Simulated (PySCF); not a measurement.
# SiH4O3: NMR shifts at several levels of theory

How much do the NMR shifts of SiH4O3 (`O[SiH](O)O`) depend on the level of theory, and what does each level cost?

Computed with PySCF 2.14.0, with density-fitted response routines of our own, on a single molecule in the gas phase. Atoms count from 0, in the outputs and in this text.

**1. Starting geometry**

8 atoms, charge 0, multiplicity 1; geometry from: GFN2-xTB. The atoms were then displaced at random by about 0.01 Å, so the start is not that level's minimum.

Bonds of the start (Å): O0–Si1 1.62, Si1–O2 1.63, Si1–O3 1.61, O0–H4 0.93, Si1–H5 1.46, O2–H6 0.95, O3–H7 0.96.

**2. Relaxing the molecule at PBE0-D3(BJ)/def2-SVP**

The job: settings as JSON, then the geometry in Å.

```
{"job": {"xc": "PBE0", "basis": "def2-SVP", "d3": "d3bj", "grid": 1, "shake": 0.01, "kind": "geom"}, "charge": 0, "multiplicity": 1}
O      0.493240    -0.047260    -1.477110
Si     0.207290     0.075990     0.115170
O     -1.023710     1.120650     0.367870
O     -0.193130    -1.379180     0.664570
H      0.899750    -0.801820    -1.842200
H      1.414710     0.538160     0.795150
H     -1.043880     1.909600    -0.153760
H     -0.699150    -1.435280     1.477840
```

On the command line:

```
OMP_NUM_THREADS=1 python probes_run.py task.json out
```

One launch serves the whole session: the jobs run in the order shown.

The log of the run:

```text
step   0  E = -517.07202227  max force = 0.027096
step   1  E = -517.07536437  max force = 0.005162
step   2  E = -517.07548210  max force = 0.001389
step   3  E = -517.07550501  max force = 0.001319
step   4  E = -517.07551696  max force = 0.001254
step   5  E = -517.07552402  max force = 0.000833
step   6  E = -517.07553400  max force = 0.001262
step   7  E = -517.07557759  max force = 0.002856
step   8  E = -517.07564192  max force = 0.001450
step   9  E = -517.07575265  max force = 0.002536
step  10  E = -517.07584318  max force = 0.003153
step  11  E = -517.07628183  max force = 0.006382
step  12  E = -517.07641098  max force = 0.009019
step  13  E = -517.07716082  max force = 0.005605
step  14  E = -517.07793186  max force = 0.003084
step  15  E = -517.07800747  max force = 0.001025
step  16  E = -517.07804275  max force = 0.000658
step  17  E = -517.07807690  max force = 0.001153
step  18  E = -517.07812705  max force = 0.001440
step  19  E = -517.07818778  max force = 0.000959
step  20  E = -517.07822681  max force = 0.000656
step  21  E = -517.07823304  max force = 0.000434
optimisation converged
```

Run time: 69 s. Hardware: 1 thread of Arm Neoverse N1, shared host; peak memory 0.34 GiB.

Step by step:

```csv
step,energy from step 0 (eV),largest force component (eV/Å)
0,0.0000,1.3933
1,-0.0909,0.2654
2,-0.0941,0.0714
3,-0.0948,0.0678
4,-0.0951,0.0645
5,-0.0953,0.0428
6,-0.0956,0.0649
7,-0.0967,0.1469
8,-0.0985,0.0746
9,-0.1015,0.1304
10,-0.1040,0.1621
11,-0.1159,0.3282
12,-0.1194,0.4638
13,-0.1398,0.2882
14,-0.1608,0.1586
15,-0.1629,0.0527
16,-0.1638,0.0338
17,-0.1648,0.0593
18,-0.1661,0.0740
19,-0.1678,0.0493
20,-0.1688,0.0337
21,-0.1690,0.0223
```

Close pairs (by a distance rule), those that changed most:

```csv
bond,before (Å),after (Å),change (Å)
Si1–O3,1.606,1.651,+0.045
O0–H4,0.932,0.963,+0.031
O0–Si1,1.622,1.649,+0.027
Si1–O2,1.634,1.660,+0.026
Si1–H5,1.461,1.480,+0.020
O2–H6,0.946,0.961,+0.015
O3–H7,0.959,0.962,+0.002
```

The next job starts from the end point, and lists it.

```
                         at the end point                value
  point group (found at 0.08 Å tolerance)                   C1
rotational constants (GHz, main isotopes)  7.166, 6.423, 3.931
                        dipole moment (D)                 1.73
```

**3. Shielding tensors: PBE0/pcSseg-2**

The job: settings as JSON, then the geometry in Å.

```
{"job": {"kind": "nmr", "xc": "PBE0", "basis": "pcSseg-2", "pop": false}, "charge": 0, "multiplicity": 1}
O      0.865727    -0.495489    -1.363464
Si     0.202626    -0.044230     0.077841
O     -1.147162     0.912014    -0.063358
O     -0.335770    -1.389970     0.869211
H      0.391362    -1.180493    -1.845477
H      1.290380     0.675428     0.778190
H     -1.016184     1.805803    -0.392016
H     -1.176932    -1.283582     1.323274
```

Method: GIAO PBE0/pcSseg-2 NMR shielding, non-relativistic, gas phase.

The log of the run:

```text
coarse grid: 7368 points
cycle   1  E = -517.2660417616  dE =  4.788e-01  |g| = 1.152e+00  |ddm| = 2.044e+00
cycle   2  E = -516.9717435569  dE =  2.943e-01  |g| = 1.713e+00  |ddm| = 1.384e+00
cycle   3  E = -517.4925410393  dE = -5.208e-01  |g| = 6.164e-02  |ddm| = 9.137e-01
cycle   4  E = -517.4932510241  dE = -7.100e-04  |g| = 1.362e-02  |ddm| = 4.298e-02
cycle   5  E = -517.4932794927  dE = -2.847e-05  |g| = 6.110e-03  |ddm| = 1.189e-02
cycle   6  E = -517.4932853588  dE = -5.866e-06  |g| = 1.800e-03  |ddm| = 3.294e-03
final grid: 67040 points
cycle   7  E = -517.4859756063  dE = -5.337e-05  |g| = 6.061e-03  |ddm| = 1.438e-02
cycle   8  E = -517.4859689640  dE =  6.642e-06  |g| = 8.597e-03  |ddm| = 6.194e-03
cycle   9  E = -517.4859811447  dE = -1.218e-05  |g| = 4.177e-04  |ddm| = 3.862e-03
cycle  10  E = -517.4859811593  dE = -1.457e-08  |g| = 2.907e-04  |ddm| = 2.687e-04
cycle  11  E = -517.4859811732  dE = -1.394e-08  |g| = 2.869e-05  |ddm| = 1.284e-04
cycle  12  E = -517.4859811733  dE = -1.196e-10  |g| = 4.983e-06  |ddm| = 1.411e-05
converged SCF energy = -517.4859811733

GIAO shielding tensors (ppm)
atom      isotropic    diamagn.    paramagn.     s11        s22        s33       span
  0 O      260.658     386.482    -125.825    220.436    244.775    316.761     96.325
  1 Si     388.359     874.960    -486.601    373.416    383.634    408.026     34.610
  2 O      256.613     388.184    -131.571    220.602    242.048    307.190     86.589
  3 O      274.452     386.986    -112.534    247.148    252.635    323.572     76.424
  4 H       29.406      31.119      -1.713     22.393     24.184     41.642     19.249
  5 H       26.436      28.890      -2.454     23.262     23.861     32.184      8.922
  6 H       29.449      31.649      -2.200     22.453     23.667     42.227     19.774
  7 H       29.493      31.289      -1.797     21.729     24.721     42.028     20.299
```

Run time: 24 s. Hardware: 1 thread of Arm Neoverse N1, shared host; peak memory 0.9 GiB.

The references, computed at this level on geometries of the same kind, shield at (ppm): ¹H TMS 31.25, ²⁹Si TMS 341.3, ¹⁷O H2O 328.2. Their shielding less the atom's gives the shift. The references are single molecules in the gas phase, so shifts against H2O, NH3, PH3, H3PO4 or CFCl3 are not on the usual liquid scales and can be off by tens of ppm. Atoms listed in one row are averaged.

```csv
atoms,environment,σ (ppm),δ (ppm)
H5,hydrogen on a silicon bonded to 3 O,26.44,4.81
"H4, H6, H7",hydrogen on an oxygen bonded to Si,29.45,1.80
"O0, O2, O3","oxygen bonded to Si, H",263.9,64.2
Si1,"silicon bonded to 3 O, H",388.4,-47.1
```

**4. Shielding tensors: mPW1PW91/pcSseg-2**

The job, as its differences from that of step 3:

```diff
@@ -1,2 +1,2 @@
-{"job": {"kind": "nmr", "xc": "PBE0", "basis": "pcSseg-2", "pop": false}, "charge": 0, "multiplicity": 1}
+{"job": {"kind": "nmr", "xc": "mPW1PW91", "basis": "pcSseg-2", "pop": false}, "charge": 0, "multiplicity": 1}
 O      0.865727    -0.495489    -1.363464
```

Level: GIAO mPW1PW91/pcSseg-2 NMR shielding, non-relativistic, gas phase.

The log of the run:

```text
coarse grid: 7368 points
cycle   1  E = -517.5688892808  dE =  4.847e-01  |g| = 1.179e+00  |ddm| = 2.045e+00
cycle   2  E = -517.2639996719  dE =  3.049e-01  |g| = 1.747e+00  |ddm| = 1.412e+00
cycle   3  E = -517.8047920409  dE = -5.408e-01  |g| = 6.280e-02  |ddm| = 9.374e-01
cycle   4  E = -517.8055365760  dE = -7.445e-04  |g| = 1.419e-02  |ddm| = 4.486e-02
cycle   5  E = -517.8055684395  dE = -3.186e-05  |g| = 6.245e-03  |ddm| = 1.257e-02
cycle   6  E = -517.8055744926  dE = -6.053e-06  |g| = 1.936e-03  |ddm| = 3.400e-03
final grid: 67040 points
cycle   7  E = -517.7983652240  dE = -4.906e-05  |g| = 3.897e-03  |ddm| = 1.560e-02
cycle   8  E = -517.7983623985  dE =  2.826e-06  |g| = 5.525e-03  |ddm| = 3.927e-03
cycle   9  E = -517.7983674840  dE = -5.086e-06  |g| = 3.737e-04  |ddm| = 2.518e-03
cycle  10  E = -517.7983675008  dE = -1.677e-08  |g| = 2.015e-04  |ddm| = 2.138e-04
cycle  11  E = -517.7983675073  dE = -6.558e-09  |g| = 2.499e-05  |ddm| = 9.064e-05
cycle  12  E = -517.7983675074  dE = -1.023e-10  |g| = 4.585e-06  |ddm| = 1.329e-05
converged SCF energy = -517.7983675074

GIAO shielding tensors (ppm)
atom      isotropic    diamagn.    paramagn.     s11        s22        s33       span
  0 O      260.867     386.428    -125.561    220.863    245.092    316.645     95.782
  1 Si     388.216     875.029    -486.813    373.484    383.423    407.740     34.256
  2 O      256.931     388.136    -131.205    221.572    242.294    306.927     85.354
  3 O      274.542     386.936    -112.394    247.212    253.122    323.291     76.079
  4 H       29.458      31.122      -1.664     22.441     24.261     41.672     19.231
  5 H       26.524      28.940      -2.416     23.358     23.957     32.257      8.899
  6 H       29.507      31.654      -2.147     22.509     23.744     42.268     19.759
  7 H       29.544      31.291      -1.747     21.783     24.793     42.056     20.273
```

Wall time 25 s (1 thread of Arm Neoverse N1, shared host); peak memory 0.9 GiB.

In short: δ O0 63.0, Si1 -48.2, H5 4.77, H4 1.79 ppm (means over like atoms).

**5. Nuclear shieldings: WP04/pcSseg-2**

The job, as its differences from that of step 4:

```diff
@@ -1,2 +1,2 @@
-{"job": {"kind": "nmr", "xc": "mPW1PW91", "basis": "pcSseg-2", "pop": false}, "charge": 0, "multiplicity": 1}
+{"job": {"kind": "nmr", "xc": "WP04", "basis": "pcSseg-2", "pop": false}, "charge": 0, "multiplicity": 1}
 O      0.865727    -0.495489    -1.363464
```

Level: GIAO WP04/pcSseg-2 NMR shielding, non-relativistic, gas phase.

The log of the run:

```text
coarse grid: 7368 points
cycle   1  E = -524.9901011510  dE =  6.513e-01  |g| = 1.720e+00  |ddm| = 2.063e+00
cycle   2  E = -523.9635311383  dE =  1.027e+00  |g| = 2.833e+00  |ddm| = 2.227e+00
cycle   3  E = -525.4675714115  dE = -1.504e+00  |g| = 1.562e-01  |ddm| = 1.707e+00
cycle   4  E = -525.4723360887  dE = -4.765e-03  |g| = 3.688e-02  |ddm| = 1.168e-01
cycle   5  E = -525.4725606769  dE = -2.246e-04  |g| = 1.451e-02  |ddm| = 3.215e-02
cycle   6  E = -525.4725929616  dE = -3.228e-05  |g| = 5.483e-03  |ddm| = 8.187e-03
cycle   7  E = -525.4725979221  dE = -4.960e-06  |g| = 1.018e-03  |ddm| = 3.100e-03
final grid: 67040 points
cycle   8  E = -525.4621829314  dE = -8.886e-05  |g| = 3.896e-03  |ddm| = 2.160e-02
cycle   9  E = -525.4621830945  dE = -1.631e-07  |g| = 3.397e-03  |ddm| = 4.573e-03
cycle  10  E = -525.4621848989  dE = -1.804e-06  |g| = 1.189e-03  |ddm| = 2.405e-03
cycle  11  E = -525.4621851108  dE = -2.119e-07  |g| = 3.604e-04  |ddm| = 6.313e-04
cycle  12  E = -525.4621851331  dE = -2.232e-08  |g| = 3.351e-05  |ddm| = 2.079e-04
cycle  13  E = -525.4621851332  dE = -9.277e-11  |g| = 2.086e-05  |ddm| = 2.141e-05
converged SCF energy = -525.4621851332

GIAO shielding tensors (ppm)
atom      isotropic    diamagn.    paramagn.     s11        s22        s33       span
  0 O      263.088     388.252    -125.164    225.651    244.793    318.820     93.169
  1 Si     394.355     876.697    -482.342    382.098    388.723    412.244     30.146
  2 O      259.603     389.883    -130.281    228.849    242.335    307.624     78.775
  3 O      274.955     388.809    -113.854    245.322    256.039    323.504     78.182
  4 H       29.766      31.170      -1.404     22.761     24.786     41.751     18.991
  5 H       27.416      29.647      -2.231     24.290     24.885     33.074      8.784
  6 H       29.842      31.753      -1.911     22.865     24.248     42.413     19.548
  7 H       29.816      31.335      -1.519     22.102     25.270     42.077     19.975
```

Run time: 25 s. Hardware: 1 thread of Arm Neoverse N1, shared host; peak memory 0.9 GiB.

This run: δ O0 48.2, Si1 -66.4, H5 4.19, H4 1.80 ppm (means over like atoms).

**6. Shielding tensors: B97-2/pcSseg-2**

The job, as its differences from that of step 5:

```diff
@@ -1,2 +1,2 @@
-{"job": {"kind": "nmr", "xc": "WP04", "basis": "pcSseg-2", "pop": false}, "charge": 0, "multiplicity": 1}
+{"job": {"kind": "nmr", "xc": "B97-2", "basis": "pcSseg-2", "pop": false}, "charge": 0, "multiplicity": 1}
 O      0.865727    -0.495489    -1.363464
```

Level: GIAO B97-2/pcSseg-2 NMR shielding, non-relativistic, gas phase.

The log of the run:

```text
coarse grid: 7368 points
cycle   1  E = -517.5311877764  dE =  4.921e-01  |g| = 1.202e+00  |ddm| = 2.051e+00
cycle   2  E = -517.1769483094  dE =  3.542e-01  |g| = 1.824e+00  |ddm| = 1.490e+00
cycle   3  E = -517.7790695574  dE = -6.021e-01  |g| = 6.482e-02  |ddm| = 1.012e+00
cycle   4  E = -517.7798999502  dE = -8.304e-04  |g| = 1.620e-02  |ddm| = 5.105e-02
cycle   5  E = -517.7799432985  dE = -4.335e-05  |g| = 6.928e-03  |ddm| = 1.423e-02
cycle   6  E = -517.7799506499  dE = -7.351e-06  |g| = 2.477e-03  |ddm| = 3.983e-03
final grid: 67040 points
cycle   7  E = -517.7784283313  dE = -6.469e-05  |g| = 5.271e-03  |ddm| = 1.663e-02
cycle   8  E = -517.7784238187  dE =  4.513e-06  |g| = 6.886e-03  |ddm| = 4.918e-03
cycle   9  E = -517.7784315613  dE = -7.743e-06  |g| = 1.038e-03  |ddm| = 3.343e-03
cycle  10  E = -517.7784317189  dE = -1.576e-07  |g| = 1.344e-04  |ddm| = 4.321e-04
cycle  11  E = -517.7784317201  dE = -1.208e-09  |g| = 9.542e-05  |ddm| = 9.356e-05
cycle  12  E = -517.7784317216  dE = -1.516e-09  |g| = 4.727e-06  |ddm| = 4.141e-05
cycle  13  E = -517.7784317216  dE = -1.023e-12  |g| = 4.022e-06  |ddm| = 3.726e-06
converged SCF energy = -517.7784317216

GIAO shielding tensors (ppm)
atom      isotropic    diamagn.    paramagn.     s11        s22        s33       span
  0 O      263.367     386.610    -123.242    224.735    247.128    318.239     93.504
  1 Si     397.815     875.183    -477.369    383.331    393.204    416.909     33.578
  2 O      259.346     388.288    -128.942    225.371    244.498    308.169     82.798
  3 O      276.596     387.194    -110.598    249.399    255.931    324.457     75.057
  4 H       29.576      31.230      -1.654     22.554     24.391     41.782     19.229
  5 H       26.649      29.083      -2.434     23.486     24.083     32.379      8.893
  6 H       29.623      31.766      -2.143     22.626     23.870     42.373     19.747
  7 H       29.653      31.392      -1.739     21.890     24.922     42.147     20.257
```

Wall time 26 s (1 thread of Arm Neoverse N1, shared host); peak memory 0.9 GiB.

In short: δ O0 59.8, Si1 -50.2, H5 4.71, H4 1.74 ppm (means over like atoms).

**7. Shielding tensors: BHandHLYP/pcSseg-2**

The job, as its differences from that of step 6:

```diff
@@ -1,2 +1,2 @@
-{"job": {"kind": "nmr", "xc": "B97-2", "basis": "pcSseg-2", "pop": false}, "charge": 0, "multiplicity": 1}
+{"job": {"kind": "nmr", "xc": "BHandHLYP", "basis": "pcSseg-2", "pop": false}, "charge": 0, "multiplicity": 1}
 O      0.865727    -0.495489    -1.363464
```

With the program's defaults for keys left out, this is: GIAO BHandHLYP/pcSseg-2 NMR shielding, non-relativistic, gas phase.

The log of the run:

```text
coarse grid: 7368 points
cycle   1  E = -517.5584912475  dE =  4.059e-01  |g| = 1.048e+00  |ddm| = 2.013e+00
cycle   2  E = -517.5074954244  dE =  5.100e-02  |g| = 1.192e+00  |ddm| = 9.933e-01
cycle   3  E = -517.7473189570  dE = -2.398e-01  |g| = 4.376e-02  |ddm| = 5.507e-01
cycle   4  E = -517.7476740028  dE = -3.550e-04  |g| = 8.012e-03  |ddm| = 2.794e-02
cycle   5  E = -517.7476858727  dE = -1.187e-05  |g| = 2.234e-03  |ddm| = 7.415e-03
cycle   6  E = -517.7476864760  dE = -6.033e-07  |g| = 1.440e-03  |ddm| = 1.689e-03
final grid: 67040 points
cycle   7  E = -517.7424788969  dE = -2.207e-05  |g| = 2.511e-03  |ddm| = 9.525e-03
cycle   8  E = -517.7424789044  dE = -7.483e-09  |g| = 2.535e-03  |ddm| = 2.159e-03
cycle   9  E = -517.7424799364  dE = -1.032e-06  |g| = 3.049e-04  |ddm| = 1.074e-03
cycle  10  E = -517.7424799530  dE = -1.659e-08  |g| = 1.032e-04  |ddm| = 1.965e-04
cycle  11  E = -517.7424799548  dE = -1.773e-09  |g| = 3.115e-05  |ddm| = 6.937e-05
cycle  12  E = -517.7424799549  dE = -1.620e-10  |g| = 9.993e-06  |ddm| = 1.689e-05
converged SCF energy = -517.7424799549

GIAO shielding tensors (ppm)
atom      isotropic    diamagn.    paramagn.     s11        s22        s33       span
  0 O      266.909     386.767    -119.858    228.066    250.148    322.512     94.446
  1 Si     400.881     873.289    -472.408    390.186    394.792    417.664     27.478
  2 O      263.240     388.491    -125.251    230.890    247.256    311.574     80.684
  3 O      279.792     387.316    -107.525    251.757    259.468    328.150     76.393
  4 H       29.461      31.125      -1.664     22.234     24.163     41.987     19.753
  5 H       26.931      28.935      -2.004     23.741     24.328     32.725      8.983
  6 H       29.531      31.696      -2.165     22.306     23.626     42.662     20.356
  7 H       29.519      31.300      -1.780     21.577     24.642     42.339     20.762
```

Run time: 25 s. Hardware: 1 thread of Arm Neoverse N1, shared host; peak memory 0.9 GiB.

Key values: δ O0 56.6, Si1 -55.1, H5 4.52, H4 1.95 ppm (means over like atoms).

**8. Nuclear shieldings: CAM-B3LYP/pcSseg-2**

The job, as its differences from that of step 7:

```diff
@@ -1,2 +1,2 @@
-{"job": {"kind": "nmr", "xc": "BHandHLYP", "basis": "pcSseg-2", "pop": false}, "charge": 0, "multiplicity": 1}
+{"job": {"kind": "nmr", "xc": "CAM-B3LYP", "basis": "pcSseg-2", "pop": false}, "charge": 0, "multiplicity": 1}
 O      0.865727    -0.495489    -1.363464
```

Level: GIAO CAM-B3LYP/pcSseg-2 NMR shielding, non-relativistic, gas phase.

The log of the run:

```text
coarse grid: 7368 points
cycle   1  E = -517.5737091969  dE =  4.433e-01  |g| = 1.164e+00  |ddm| = 2.011e+00
cycle   2  E = -517.4408203517  dE =  1.329e-01  |g| = 1.480e+00  |ddm| = 1.156e+00
cycle   3  E = -517.8036881534  dE = -3.629e-01  |g| = 4.735e-02  |ddm| = 6.663e-01
cycle   4  E = -517.8040913620  dE = -4.032e-04  |g| = 9.093e-03  |ddm| = 3.117e-02
cycle   5  E = -517.8041070325  dE = -1.567e-05  |g| = 3.219e-03  |ddm| = 9.179e-03
cycle   6  E = -517.8041082832  dE = -1.251e-06  |g| = 1.957e-03  |ddm| = 2.334e-03
final grid: 67040 points
cycle   7  E = -517.7967685513  dE = -4.009e-05  |g| = 3.573e-03  |ddm| = 1.166e-02
cycle   8  E = -517.7967678024  dE =  7.489e-07  |g| = 4.152e-03  |ddm| = 3.014e-03
cycle   9  E = -517.7967704964  dE = -2.694e-06  |g| = 4.117e-04  |ddm| = 1.653e-03
cycle  10  E = -517.7967705217  dE = -2.526e-08  |g| = 1.433e-04  |ddm| = 2.549e-04
cycle  11  E = -517.7967705246  dE = -2.953e-09  |g| = 5.187e-05  |ddm| = 9.109e-05
cycle  12  E = -517.7967705251  dE = -4.244e-10  |g| = 1.060e-05  |ddm| = 2.457e-05
converged SCF energy = -517.7967705251

GIAO shielding tensors (ppm)
atom      isotropic    diamagn.    paramagn.     s11        s22        s33       span
  0 O      261.021     386.297    -125.276    220.407    243.859    318.798     98.391
  1 Si     380.513     874.265    -493.752    366.036    375.499    400.004     33.968
  2 O      257.395     388.010    -130.615    221.776    241.495    308.914     87.139
  3 O      275.009     386.904    -111.895    246.070    253.161    325.796     79.726
  4 H       29.384      31.262      -1.878     22.398     24.169     41.584     19.186
  5 H       26.598      28.855      -2.257     23.438     24.033     32.324      8.886
  6 H       29.444      31.812      -2.368     22.444     23.680     42.207     19.763
  7 H       29.474      31.443      -1.969     21.745     24.703     41.973     20.227
```

It took 33 s on 1 thread of Arm Neoverse N1, shared host; peak memory 0.94 GiB.

This run: δ O0 65.3, Si1 -51.6, H5 4.74, H4 1.90 ppm (means over like atoms).

**9. Shielding tensors: wB97X-D/pcSseg-2**

The job, as its differences from that of step 8:

```diff
@@ -1,2 +1,2 @@
-{"job": {"kind": "nmr", "xc": "CAM-B3LYP", "basis": "pcSseg-2", "pop": false}, "charge": 0, "multiplicity": 1}
+{"job": {"kind": "nmr", "xc": "wB97X-D", "basis": "pcSseg-2", "pop": false}, "charge": 0, "multiplicity": 1}
 O      0.865727    -0.495489    -1.363464
```

With the program's defaults for keys left out, this is: GIAO wB97X-D/pcSseg-2 NMR shielding, non-relativistic, gas phase.

The log of the run:

```text
coarse grid: 7368 points
cycle   1  E = -517.5590567733  dE =  4.143e-01  |g| = 1.145e+00  |ddm| = 2.006e+00
cycle   2  E = -517.5126542951  dE =  4.640e-02  |g| = 1.296e+00  |ddm| = 1.032e+00
cycle   3  E = -517.7834469388  dE = -2.708e-01  |g| = 4.430e-02  |ddm| = 5.507e-01
cycle   4  E = -517.7838709646  dE = -4.240e-04  |g| = 1.013e-02  |ddm| = 3.692e-02
cycle   5  E = -517.7838999761  dE = -2.901e-05  |g| = 3.022e-03  |ddm| = 1.391e-02
cycle   6  E = -517.7839012839  dE = -1.308e-06  |g| = 2.160e-03  |ddm| = 3.320e-03
final grid: 67040 points
cycle   7  E = -517.7738190674  dE = -5.366e-05  |g| = 6.248e-03  |ddm| = 2.029e-02
cycle   8  E = -517.7738180194  dE =  1.048e-06  |g| = 6.602e-03  |ddm| = 4.818e-03
cycle   9  E = -517.7738246023  dE = -6.583e-06  |g| = 4.014e-04  |ddm| = 2.573e-03
cycle  10  E = -517.7738246287  dE = -2.640e-08  |g| = 1.632e-04  |ddm| = 3.169e-04
cycle  11  E = -517.7738246326  dE = -3.959e-09  |g| = 6.673e-05  |ddm| = 1.105e-04
cycle  12  E = -517.7738246335  dE = -8.285e-10  |g| = 9.768e-06  |ddm| = 4.097e-05
converged SCF energy = -517.7738246335

GIAO shielding tensors (ppm)
atom      isotropic    diamagn.    paramagn.     s11        s22        s33       span
  0 O      263.085     386.192    -123.107    223.330    247.417    318.507     95.176
  1 Si     388.750     874.698    -485.948    373.857    384.140    408.253     34.395
  2 O      259.339     388.065    -128.726    225.089    244.447    308.481     83.392
  3 O      276.949     386.589    -109.640    248.890    256.660    325.297     76.407
  4 H       29.488      31.081      -1.592     22.438     24.283     41.744     19.307
  5 H       26.637      28.946      -2.309     23.471     24.069     32.370      8.900
  6 H       29.547      31.626      -2.078     22.499     23.782     42.361     19.863
  7 H       29.593      31.245      -1.652     21.804     24.817     42.158     20.355
```

Run time: 32 s. Hardware: 1 thread of Arm Neoverse N1, shared host; peak memory 0.93 GiB.

In short: δ O0 60.4, Si1 -48.0, H5 4.72, H4 1.81 ppm (means over like atoms).

[end of part 1 of 2]
